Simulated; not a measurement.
# Be2CdTe3: from a guess to a relaxed structure

The task: take a trial cell of Be2CdTe3 to zero force and stress.

Method: DFT PBE, scalar-relativistic, plane waves, PAW.

## (1) The structure to begin with

The structure is orthorhombic, space group Cmmm (No. 65). The conventional cell has a = 4.399 Å, b = 14.773 Å, c = 4.552 Å, α = 90.00°, β = 90.00°, γ = 90.00°. Be (site symmetry m2m) is surrounded by 6 Te at 2.87 to 3.29 Å and 2 Cd at 2.93 Å. Cd (site symmetry mmm) is surrounded by 4 Be at 2.93 Å and 4 Te at 3.16 Å. Te (site symmetry mmm) has 4 Be at 2.87 Å and 4 Cd at 3.16 Å in its first shell of neighbours. Around Te (site symmetry m2m) lie 2 Te at 2.92 Å and 4 Be at 3.29 Å.

As a file:

```cif
data_structure
_symmetry_space_group_name_H-M 'P 1'
_symmetry_Int_Tables_number 1
_cell_length_a 7.7071
_cell_length_b 7.7071
_cell_length_c 4.5515
_cell_angle_alpha 90.000
_cell_angle_beta 90.000
_cell_angle_gamma 146.840
_cell_volume 147.88
loop_
_atom_site_label
_atom_site_type_symbol
_atom_site_fract_x
_atom_site_fract_y
_atom_site_fract_z
_atom_site_occupancy
Be1 Be 0.12500 0.87500 0.50000 1
Be2 Be 0.87500 0.12500 0.50000 1
Cd1 Cd 0.00000 0.00000 0.00000 1
Te1 Te 0.50000 0.50000 0.50000 1
Te2 Te 0.31500 0.68500 0.00000 1
Te3 Te 0.68500 0.31500 0.00000 1
```

The cell is invented: species swapped into a database cell of TlAg3Te2 (Cmmm, No. 65), with Cd on the Tl sites, Te on the Ag sites and Be on the Te sites. Its size is a rough estimate.

## (2) A first look at the guess

File input.yaml:

```yaml
crystal:
  lattice:
    - [2.19926639, -7.38666652, 0.0]
    - [2.19926639, 7.38666652, 0.0]
    - [0.0, 0.0, 4.55152553]
  atoms:
    - { symbol: Be, position: [0.125, 0.875, 0.5] }
    - { symbol: Be, position: [0.875, 0.125, 0.5] }
    - { symbol: Cd, position: [0.0, 0.0, 0.0] }
    - { symbol: Te, position: [0.5, 0.5, 0.5] }
    - { symbol: Te, position: [0.315, 0.685, 0.0] }
    - { symbol: Te, position: [0.685, 0.315, 0.0] }
basis:
  ecutwfc: 420
kpoints:
  mp_grid: { grid: [4, 4, 4] }
hamiltonian:
  xc: pbe
scf:
  occupations: { method: gaussian, width: 0.1 }
  lower_state_search: "off"
output:
  forces: true
  stress: true
  eigenvalues: true
```

Command:

```console
dft run input.yaml --threads 1 --pin off --max-ram 2560MiB --backend cpu --events-out ev --progress --plain --runs-dir out
```

The program printed, cut to the lines that bear on the results:

```text
Warning: RAYON_NUM_THREADS=1 ignored (pool sized by the plan → 1); use --threads N
[...]
Pseudopotentials: kind: paw
Pseudopotential: Be, paw, valence charge 2, recommended cutoff 420 eV (normal), Be.paw
Pseudopotential: Cd, paw, valence charge 20, recommended cutoff 420 eV (normal), Cd.paw
Pseudopotential: Te, paw, valence charge 16, recommended cutoff 420 eV (normal), Te.paw
Functional definition: PBE
[...]
Crystal: 6 atoms, lattice volume = 147.881 Å³
Basis set: ecut = 420 eV, 2889 PW (Γ), exchange–correlation on 108×108×64 points (8 copies of the dense FFT grid, shifted against one another)
Bands: 44, of which v1, the nominal top of the filled ones, is band 36 counted from 1 (35 counted from 0)
[...]
SCF converged after 8 iterations
Free energy (F): -29375.404549 eV
[...]
E sigma→0 (E₀):  -29375.391582 eV
Entropy (-TS):   -0.025934 eV (-4.322 meV/atom)
Fermi energy:    9.205747 eV
[...]
--- Forces (eV/Å), atoms counted from 1 ---
  atom   1  Be     0.00000000     0.40742541    -0.00000000
  atom   2  Be    -0.00000000    -0.40742541     0.00000000
  atom   3  Cd     0.00000000     0.00000000     0.00000000
  atom   4  Te    -0.00000000     0.00000000    -0.00000000
  atom   5  Te     0.00000000    -0.26212409     0.00000000
  atom   6  Te    -0.00000000     0.26212409    -0.00000000
[...]
--- Stress (GPa, compression-positive) ---
       -3.877820      -0.000000      -0.000000
       -0.000000       2.229355       0.000000
       -0.000000       0.000000      -2.699844
  P = ⅓ Tr σ = -1.4494 GPa (-14.494 kbar)
--- Band table (eV; the first three rows and the last of 21) ---
[...]
```

Wall time 8.2 s (1 thread of Arm Neoverse V2, shared host); peak memory 0.46 GiB.

The probe gives pressure -1.4 GPa, largest force 0.41 eV/Å, gap on this mesh none (metal). A guess like this is first relaxed loosely on the coarse mesh.

(Continued in part 2 of 4.)
